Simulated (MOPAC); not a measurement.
**CH5O3Sc (SMILES C[O][Sc]([OH])[OH]): a chain of runs**

Wanted: a structure relaxation (singlet CH5O3Sc, PM7), then the harmonic vibrations (singlet CH5O3Sc, PM7), then energy and one-electron properties (singlet CH5O3Sc, PM7), then the excited states (singlet CH5O3Sc, INDO/S(10 orbitals)), then a single-point energy (triplet CH5O3Sc, PM7), then a structure relaxation (triplet CH5O3Sc, PM7) of CH5O3Sc. 

The calculation is run with MOPAC 23.2.5.

8 further runs of the same task are left out: 1 that didn't finish, 7 set aside as unsound or not needed.

## 1. Starting point

CH5O3Sc has 10 atoms, charge 0, and is taken as a singlet. SMILES: `C[O][Sc]([OH])[OH]`. Geometry: a GFN2-xTB relaxation, a rough one for these elements and not checked as a minimum. This is one conformer, not always the lowest. The run starts from this shape.

Bond lengths: C1–O2 1.399 Å, O2–Sc3 1.802 Å, Sc3–O4 1.795 Å, Sc3–O5 1.803 Å, C1–H6 1.100 Å, C1–H7 1.100 Å, C1–H8 1.100 Å, O4–H9 0.956 Å, O5–H10 0.957 Å. Some angles: C1–O2–Sc3 173.1°, O2–Sc3–O4 121.3°, O2–Sc3–O5 120.4°, O4–Sc3–O5 118.2°, O2–C1–H6 110.2°, O2–C1–H7 110.5°, O2–C1–H8 110.2°, Sc3–O4–H9 177.7°, Sc3–O5–H10 158.7°, H6–C1–H7 108.6°.

## 2. A geometry optimisation at PM7 (run 1)

job.mop

```
pm7 singlet cycles=300 lbfgs gnorm=0.1 aux(precision=9) threads=1
CH5O3Sc optimise

C     -0.245590    -1.765270    -1.145710
O     -0.167220    -0.623380    -0.341200
Sc     0.116110     0.895340     0.587350
O     -0.942230     1.361240     1.960860
O      1.495890     1.977960     0.167800
H     -0.087010    -2.669090    -0.539420
H      0.518860    -1.733610    -1.936060
H     -1.237090    -1.830670    -1.617200
H     -1.516990     1.640410     2.671590
H      2.065270     2.747070     0.192000
```

Command:

```
$ mopac job.mop
```

job.out:

```text
MOPAC v23.2.5
PM7 CALCULATION RESULTS
[...]
 *  GNORM      - EXIT WHEN GRADIENT NORM DROPS BELOW 0.100
[...]
           Empirical Formula: C H5 O3 Sc  =    10 atoms
      MOLECULAR POINT GROUP   :   Cs
[...]
 CYCLE:     1 TIME:   0.008 TIME LEFT:  2.00D  GRAD.:   143.107 HEAT: -251.4181
[...]
 CYCLE:   145 TIME:   0.004 TIME LEFT:  2.00D  GRAD.:     0.084 HEAT: -275.6441
[...]
     HERBERTS TEST WAS SATISFIED IN BFGS
     SCF FIELD WAS ACHIEVED
[...]
          FINAL HEAT OF FORMATION =       -275.64409 KCAL/MOL =   -1153.29489 KJ/MOL
          COSMO AREA              =        129.99 SQUARE ANGSTROMS
          COSMO VOLUME            =        121.40 CUBIC ANGSTROMS
          GRADIENT NORM           =          0.08427          =       0.02665 PER ATOM
          IONIZATION POTENTIAL    =         11.508146 EV
          HOMO LUMO ENERGIES (EV) =        -11.508 -0.048
          NO. OF FILLED LEVELS    =         15
          MOLECULAR WEIGHT        =        110.0046         POINT GROUP:  Cs
[...]
              NET ATOMIC CHARGES AND DIPOLE CONTRIBUTIONS
  ATOM NO.   TYPE          CHARGE      No. of ELECS.   s-Pop       p-Pop       d-Pop
    1          C          -0.027327        4.0273     1.07192     2.95541
    2          O          -0.955036        6.9550     1.85863     5.09641
    3         Sc           1.932626        1.0674     0.44222     0.62317     0.00198
    4          O          -1.067495        7.0675     1.81408     5.25342
    5          O          -1.065080        7.0651     1.81522     5.24986
    6          H           0.106773        0.8932     0.89323
    7          H           0.107116        0.8929     0.89288
    8          H           0.137228        0.8628     0.86277
    9          H           0.416192        0.5838     0.58381
   10          H           0.415004        0.5850     0.58500
 DIPOLE           X         Y         Z       TOTAL
 POINT-CHG.     0.231    -0.800    -0.790     1.148
 HYBRID        -0.199     0.352     0.417     0.581
 SUM            0.032    -0.448    -0.373     0.584
[...]
 * JOB ENDED NORMALLY *
[...]
```

Wall time 0.68 s (1 thread of Arm Neoverse N1, shared host).

Steps, from the record of the run:

| step | energy from the first frame kept (eV) | largest force (eV/Å) |
| --- | --- | --- |
| 0 | 0.0000 | 3.4393 |
| 6 | -0.3786 | 0.4444 |
| 12 | -0.5689 | 0.5305 |
| 18 | -0.9121 | 0.7154 |
| 24 | -0.9913 | 0.5254 |
| 30 | -1.0360 | 0.0882 |
| 36 | -1.0377 | 0.0385 |
| 42 | -1.0394 | 0.0194 |
| 48 | -1.0396 | 0.0074 |
| 54 | -1.0399 | 0.0228 |
| 60 | -1.0401 | 0.0271 |
| 66 | -1.0407 | 0.0281 |
| 72 | -1.0417 | 0.0258 |
| 78 | -1.0431 | 0.0695 |
| 84 | -1.0463 | 0.0547 |
| 90 | -1.0480 | 0.0363 |
| 96 | -1.0491 | 0.0358 |
| 102 | -1.0499 | 0.0777 |
| 108 | -1.0502 | 0.0115 |
| 114 | -1.0503 | 0.0090 |
| 120 | -1.0504 | 0.0070 |
| 126 | -1.0504 | 0.0199 |
| 132 | -1.0505 | 0.0198 |
| 138 | -1.0505 | 0.0072 |
| 144 | -1.0505 | 0.0017 |

After the run. Bond lengths: C1–O2 1.396 Å, O2–Sc3 1.899 Å, Sc3–O4 1.880 Å, Sc3–O5 1.880 Å, C1–H6 1.096 Å, C1–H7 1.096 Å, C1–H8 1.099 Å, O4–H9 0.932 Å, O5–H10 0.932 Å. Some angles: C1–O2–Sc3 123.2°, O2–Sc3–O4 118.5°, O2–Sc3–O5 122.3°, O4–Sc3–O5 119.1°, O2–C1–H6 109.5°, O2–C1–H7 109.5°, O2–C1–H8 105.1°, Sc3–O4–H9 124.3°, Sc3–O5–H10 123.8°, H6–C1–H7 112.0°.

## 3. The harmonic vibrations at PM7 (run 2)

job.mop

```
singlet force thermo pm7 threads=1 aux(precision=6)


C     -0.245876 1    -1.537672 1    -1.115317 1
O     -0.811301 1    -0.750416 1    -0.110052 1
Sc     0.044325 1     0.782082 1     0.615853 1
O     -0.831008 1     1.739201 1     1.976379 1
O      1.729061 1     1.369292 1     0.021871 1
H      0.695969 1    -1.967902 1    -0.756542 1
H     -0.103088 1    -0.931704 1    -2.017263 1
H     -0.980751 1    -2.333193 1    -1.303476 1
H     -1.665329 1     1.513443 1     2.323854 1
H      2.168005 1     2.116880 1     0.364716 1
```

Command:

```
$ mopac job.mop
```

job.out:

```text
MOPAC v23.2.5
PM7 CALCULATION RESULTS
[...]
           Empirical Formula: C H5 O3 Sc  =    10 atoms
      MOLECULAR POINT GROUP   :   Cs
[...]
 DIPOLE           X         Y         Z       TOTAL
 POINT-CHG.    -1.113    -0.280    -0.010     1.148
 HYBRID         0.579     0.044    -0.001     0.581
 SUM           -0.534    -0.236    -0.012     0.584
          GRADIENT NORM =   0.13653
[...]
         ENERGY IS NOT MEANINGFULL. ZERO POINT ENERGY PRINTED
[...]
 FREQUENCY           -52.57         C  1 -- H  6         +32.0% (-99.9%)      4.2%
[...]
 FREQUENCY            80.54         C  1 -- O  2         +23.4% (573.2%)      0.0%
[...]
 FREQUENCY          2650.97         C  1 -- H  8         +56.3% ( 77.7%)     99.6%
[...]
 FREQUENCY          2717.40         O  4 -- H  9         +34.7% ( 81.3%)     99.4%
[...]
 FREQUENCY          2723.08         O  5 -- H 10         +34.7% ( 81.1%)     99.3%
[...]
 FREQUENCY          2740.69         C  1 -- H  8         +42.8% ( 62.9%)     97.6%
[...]
   TEMP. (K)   PARTITION FUNCTION   H.O.F.    ENTHALPY  HEAT CAPACITY ENTROPY
                                   KCAL/MOL   CAL/MOLE    CAL/K/MOL  CAL/K/MOL
 298.00  VIB.     0.3126D+03                  3427.5790    19.8421    22.9185
         ROT.     0.1895D+06                   888.2803     2.9808    27.1297
         INT.     0.5925D+08                  4315.8593    22.8229    50.0482
         TRA.     0.1115D+28                  1480.4672     4.9680    40.0000
         TOT.                     -275.644    5796.3265    27.7909    90.0482
 200.00  VIB.     0.4235D+02                  1706.7957    15.1930    15.9779
         ROT.     0.1042D+06                   596.1613     2.9808    25.9410
[...]
           FORCE CONSTANT IN CARTESIAN COORDINATES (Millidynes/A)
    ATOM   CHEMICAL       X               Y               Z
   NUMBER   SYMBOL  FORCE CONSTANT  FORCE CONSTANT  FORCE CONSTANT
      1       C        7.368994        6.303389        6.178056
      2       O        7.221519        3.078866        0.621039
      3      Sc        6.141356        6.167438        0.653566
      4       O        4.610525        3.135333        0.168260
      5       O        1.938214        5.815829        0.173273
      6       H        1.203678        1.260142        2.885179
      7       H        1.183603        1.232830        2.932566
      8       H        1.070785        3.751777        0.582485
      9       H        1.549813        2.920793        0.044598
     10       H        1.093851        3.388659        0.048204
[...]
 * JOB ENDED NORMALLY *
[...]
```

It took 0.3 s on 1 thread of Arm Neoverse N1, shared host.

## 4. Energy and one-electron properties at PM7 (run 3)

input.mop

```
MULLIK DISP DISP 1SCF PM7 THREADS=1 AUX(PRECISION=6)
CH5O3Sc

C     -0.245876 +1    -1.537672 +1    -1.115317 +1
O     -0.811301 +1    -0.750416 +1    -0.110052 +1
Sc     0.044325 +1     0.782082 +1     0.615853 +1
O     -0.831008 +1     1.739201 +1     1.976379 +1
O      1.729061 +1     1.369292 +1     0.021871 +1
H      0.695969 +1    -1.967902 +1    -0.756542 +1
H     -0.103088 +1    -0.931704 +1    -2.017263 +1
H     -0.980751 +1    -2.333193 +1    -1.303476 +1
H     -1.665329 +1     1.513443 +1     2.323854 +1
H      2.168005 +1     2.116880 +1     0.364716 +1
```

Command:

```
$ mopac input.mop
```

input.out:

```text
MOPAC v23.2.5
PM7 CALCULATION RESULTS
[...]
           Empirical Formula: C H5 O3 Sc  =    10 atoms
      MOLECULAR POINT GROUP   :   Cs
[...]
     SCF FIELD WAS ACHIEVED
[...]
                              SUM =       -275.64409 KCAL/MOL = FINAL HEAT OF FORMATION
          TOTAL ENERGY            =      -1122.59825 EV
          ELECTRONIC ENERGY       =      -3102.81426 EV
          CORE-CORE REPULSION     =       1980.21601 EV
          COSMO AREA              =        129.99 SQUARE ANGSTROMS
          COSMO VOLUME            =        121.40 CUBIC ANGSTROMS
          IONIZATION POTENTIAL    =         11.508150 EV
          HOMO LUMO ENERGIES (EV) =        -11.508 -0.048
          NO. OF FILLED LEVELS    =         15
          MOLECULAR WEIGHT        =        110.0046         POINT GROUP:  Cs
[...]
                             CARTESIAN COORDINATES
   1    C       -0.245876000    -1.537672000    -1.115317000
   2    O       -0.811301000    -0.750416000    -0.110052000
   3   Sc        0.044325000     0.782082000     0.615853000
   4    O       -0.831008000     1.739201000     1.976379000
   5    O        1.729061000     1.369292000     0.021871000
   6    H        0.695969000    -1.967902000    -0.756542000
   7    H       -0.103088000    -0.931704000    -2.017263000
   8    H       -0.980751000    -2.333193000    -1.303476000
   9    H       -1.665329000     1.513443000     2.323854000
  10    H        2.168005000     2.116880000     0.364716000
           Empirical Formula: C H5 O3 Sc  =    10 atoms
[...]
              NET ATOMIC CHARGES AND DIPOLE CONTRIBUTIONS
  ATOM NO.   TYPE          CHARGE      No. of ELECS.   s-Pop       p-Pop       d-Pop
    1          C          -0.027353        4.0274     1.07191     2.95544
    2          O          -0.955010        6.9550     1.85864     5.09637
    3         Sc           1.932604        1.0674     0.44223     0.62318     0.00198
    4          O          -1.067478        7.0675     1.81408     5.25339
    5          O          -1.065063        7.0651     1.81522     5.24984
    6          H           0.106775        0.8932     0.89322
    7          H           0.107118        0.8929     0.89288
    8          H           0.137233        0.8628     0.86277
    9          H           0.416181        0.5838     0.58382
   10          H           0.414992        0.5850     0.58501
 DIPOLE           X         Y         Z       TOTAL
 POINT-CHG.     0.231    -0.800    -0.790     1.148
 HYBRID        -0.199     0.352     0.417     0.581
 SUM            0.032    -0.448    -0.373     0.584
[...]
 * JOB ENDED NORMALLY *
[...]
```

Wall time 0.04 s (1 thread of Arm Neoverse N1, shared host).

Atomic charges (e):

| atom | program's own | Mulliken |
| --- | --- | --- |
| C1 | -0.027 | -0.133 |
| O2 | -0.955 | -1.005 |
| Sc3 | +1.933 | +2.025 |
| O4 | -1.067 | -1.136 |
| O5 | -1.065 | -1.134 |
| H6 | +0.107 | +0.147 |
| H7 | +0.107 | +0.147 |
| H8 | +0.137 | +0.184 |
| H9 | +0.416 | +0.454 |
| H10 | +0.415 | +0.452 |

(Continued in part 2 of 2.)
